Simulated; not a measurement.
# In3AgO4: one candidate structure

Where does In3AgO4 go from the start given, Tl3VS4 type (I-43m, No. 217)?

Method: DFT PBE, scalar-relativistic, plane waves, PAW.

3 further runs of the same task are left out: 3 set aside as unsound or not needed. Runs told in other sessions of the task aren't counted.

## (1) The system as given

The structure is cubic, space group I-43m (No. 217). The conventional cell has a = 6.597 Å, b = 6.597 Å, c = 6.597 Å, α = 90.00°, β = 90.00°, γ = 90.00°. In (site symmetry -42m) has 4 O at 2.69 Å in its first shell of neighbours. Ag (site symmetry -43m) has 4 O at 1.91 Å in its first shell of neighbours. O (site symmetry 3m) has 1 Ag at 1.91 Å and 3 In at 2.69 Å in its first shell of neighbours.

Structure file:

```
CELL_PARAMETERS angstrom
-3.29832 3.29832 3.29832
3.29832 -3.29832 3.29832
3.29832 3.29832 -3.29832
ATOMIC_POSITIONS crystal
In 0.00000 0.50000 0.50000
In 0.50000 0.00000 0.50000
In 0.50000 0.50000 0.00000
Ag 0.00000 0.00000 0.00000
O 0.33400 0.33400 0.33400
O 0.66600 0.00000 0.00000
O 0.00000 0.00000 0.66600
O 0.00000 0.66600 0.00000
```

## (2) A first look at the start

Contents of input.yaml:

```yaml
crystal:
  lattice:
    - [-3.2983189375, 3.2983189375, 3.2983189375]
    - [3.2983189375, -3.2983189375, 3.2983189375]
    - [3.2983189375, 3.2983189375, -3.2983189375]
  atoms:
    - { symbol: In, position: [0.0, 0.5, 0.5] }
    - { symbol: In, position: [0.5, 0.0, 0.5] }
    - { symbol: In, position: [0.5, 0.5, 0.0] }
    - { symbol: Ag, position: [0.0, 0.0, 0.0] }
    - { symbol: O, position: [0.334, 0.334, 0.334] }
    - { symbol: O, position: [0.666, 0.0, 0.0] }
    - { symbol: O, position: [0.0, 0.0, 0.666] }
    - { symbol: O, position: [0.0, 0.666, 0.0] }
basis:
  ecutwfc: 420
kpoints:
  mp_grid: { grid: [4, 4, 4] }
hamiltonian:
  xc: pbe
scf:
  occupations: { method: gaussian, width: 0.1 }
  lower_state_search: "off"
output:
  forces: true
  stress: true
  eigenvalues: true
```

The run is started by

```console
> dft run input.yaml --threads 1 --pin off --max-ram 2560MiB --backend cpu --events-out ev --progress --plain --runs-dir out
```

Log (excerpt; [...] marks lines left out):

```text
[...]
SCF converged after 8 iterations
Free energy (F): -26643.329730 eV
[...]
E sigma→0 (E₀):  -26643.317937 eV
Entropy (-TS):   -0.023587 eV (-2.948 meV/atom)
Fermi energy:    7.923899 eV
[...]
--- Forces (eV/Å), atoms counted from 1 ---
  atom   1  In    -0.00000000     0.00000000    -0.00000000
  atom   2  In     0.00000000     0.00000000     0.00000000
  atom   3  In     0.00000000    -0.00000000    -0.00000000
  atom   4  Ag     0.00000000     0.00000000    -0.00000000
  atom   5  O      1.59146064     1.59146064     1.59146064
  atom   6  O      1.59146064    -1.59146064    -1.59146064
  atom   7  O     -1.59146064    -1.59146064     1.59146064
  atom   8  O     -1.59146064     1.59146064    -1.59146064
[...]
--- Stress (GPa, compression-positive) ---
        3.459231       0.000000       0.000000
        0.000000       3.459231       0.000000
        0.000000       0.000000       3.459231
  P = ⅓ Tr σ = 3.4592 GPa (34.592 kbar)
--- Band table (eV; the first three rows and the last of 8) ---
[...]
```

Wall time 5.1 s (1 thread of Arm Neoverse V1, shared host); peak memory 0.36 GiB.

Read-out: pressure 3.5 GPa, largest force 2.76 eV/Å, gap on this mesh none (metal). Stress or forces are large, so a loose relaxation on a coarse mesh comes first.

(Part 1 of 3 ends here.)
